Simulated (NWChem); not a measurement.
# C3H6Si; SMILES CC#C[SiH3]

```xyz
10

C     -0.0001    -2.6733     0.0002
C     -0.0001    -1.2147     0.0002
C      0.0006     0.0022    -0.0014
Si    -0.0001     1.8213     0.0002
H      0.1902    -3.0688     1.0053
H      0.7755    -3.0677    -0.6673
H     -0.9657    -3.0684    -0.3378
H      0.2132     2.3440    -1.3756
H      1.0858     2.3396     0.8741
H     -1.3001     2.3381     0.5043
```
Atoms are numbered in this order, from 1.

Computed with NWChem. Medium grid unless said otherwise, to which SCAN and Minnesota functionals are sensitive. Structure relaxed at the B3LYP/6-31G* (spherical d) level.

For level CAM-B3LYP/def2-TZVP:

```
Property                     Result
---------------------------  ------
highest occupied level (eV)   -9.05
orbital gap (eV)              10.36
dipole (D)                     1.65
```

### Question
What are these values for level r2SCAN/def2-TZVP?

### Answer
highest occupied level (eV): -6.77
orbital gap (eV): 6.26
dipole (D): 1.80
